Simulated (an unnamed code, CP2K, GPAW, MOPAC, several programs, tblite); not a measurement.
**Many methods on one cell: In₂BiP (ordering on zincblende)**

In₂BiP as one 4-atom ordering (P-4m2) on the zincblende lattice, relaxed with r2SCAN in the unnamed code, was computed with several methods. It is tetragonal, P-4m2 (No. 115); conventional cell a = 4.459 Å, c = 6.367 Å, 31.65 Å³ an atom. P is surrounded by 4 In at 2.63 Å; In is surrounded by 2 P at 2.63 Å and 2 Bi at 2.86 Å; Bi is surrounded by 4 In at 2.86 Å. The calculation is spin-unpolarised, and the structure need not be a phase that has been made.

```cif
data_structure
_symmetry_space_group_name_H-M 'P-4m2'
_symmetry_Int_Tables_number 115
_cell_length_a 4.4589
_cell_length_b 4.4589
_cell_length_c 6.3675
_cell_angle_alpha 90.000
_cell_angle_beta 90.000
_cell_angle_gamma 90.000
_cell_volume 126.60
loop_
_atom_site_label
_atom_site_type_symbol
_atom_site_symmetry_multiplicity
_atom_site_Wyckoff_symbol
_atom_site_fract_x
_atom_site_fract_y
_atom_site_fract_z
_atom_site_occupancy
P1 P 1 a 0.00000 0.00000 0.00000 1
In1 In 2 g 0.00000 0.50000 0.78142 1
Bi1 Bi 1 c 0.50000 0.50000 0.50000 1
```

Gaps and times are for a single point on this cell; volume and bulk modulus come from each method's own relaxation or energy curve at fixed shape, which is too stiff where a cell has free coordinates or axes. Times are rough, from shared hosts (Arm Neoverse V1), and each method has its own mesh and cell size. A double dagger marks a value from a curve with shape and coordinates held. PM6 (MOPAC): levels, charges or heat of formation failed a check of plausibility, so no values are given. PM6 (MOPAC), PM7 (MOPAC), GFN2-xTB (tblite) treat a cluster of cells at its zone centre, which samples few k points: where these miss a band edge, the gap comes out too large for that reason alone. Gaps from k meshes are read at a limited set of points (mesh, symmetry points, PBE's band edges), so each method's own least gap may be somewhat smaller. xTB and the PM methods were fitted mostly to molecules, and can miss a solid's gap by electronvolts. Minimal bases can be far off for gaps. d marks a direct gap, i an indirect one (no mark: not told apart), a dash a value that wasn't computed or didn't pass its checks.

```csv
method,kind,gap (eV),own volume (Å³/atom),bulk modulus (GPa),atoms computed,processor time
PM6 (MOPAC),semi-empirical,–,–,–,32,–
light PBE (260 eV and a coarse mesh),light plane-wave,overlap 0.03,–,–,4,2 s
GFN2-xTB (tblite),tight binding,0.10,–,–,32,–
PBE/SZV (CP2K),small basis,overlap 0.03,34.07‡,41‡,4,–
PM7 (MOPAC),semi-empirical,3.40,–,–,32,–
PBE,semilocal,overlap 0.02,32.79,41‡,4,14 s
PBE/single zeta (GPAW),small basis,overlap 0.02,–,–,4,–
PBE/DZVP (CP2K),small basis,overlap 0.02,32.99‡,41‡,4,–
r2SCAN,semilocal,overlap 0.02,31.65,48‡,4,34 s
```

Volumes against r2SCAN's: PBE +3.6 %.

Runs without a result: GFN1-xTB (tblite) (single point).

With PBE and r2SCAN the bands overlap or touch, or nearly. Semilocal functionals can close a real gap, so this doesn't show a metal; small gaps of other methods may in turn close between the points read or with spin-orbit coupling, and the solid may be a semimetal.

Spin-orbit coupling is left out; in compounds of Pb, Bi, Tl or Hg it can lower a gap by up to about 1 eV, split its edges or invert the bands.
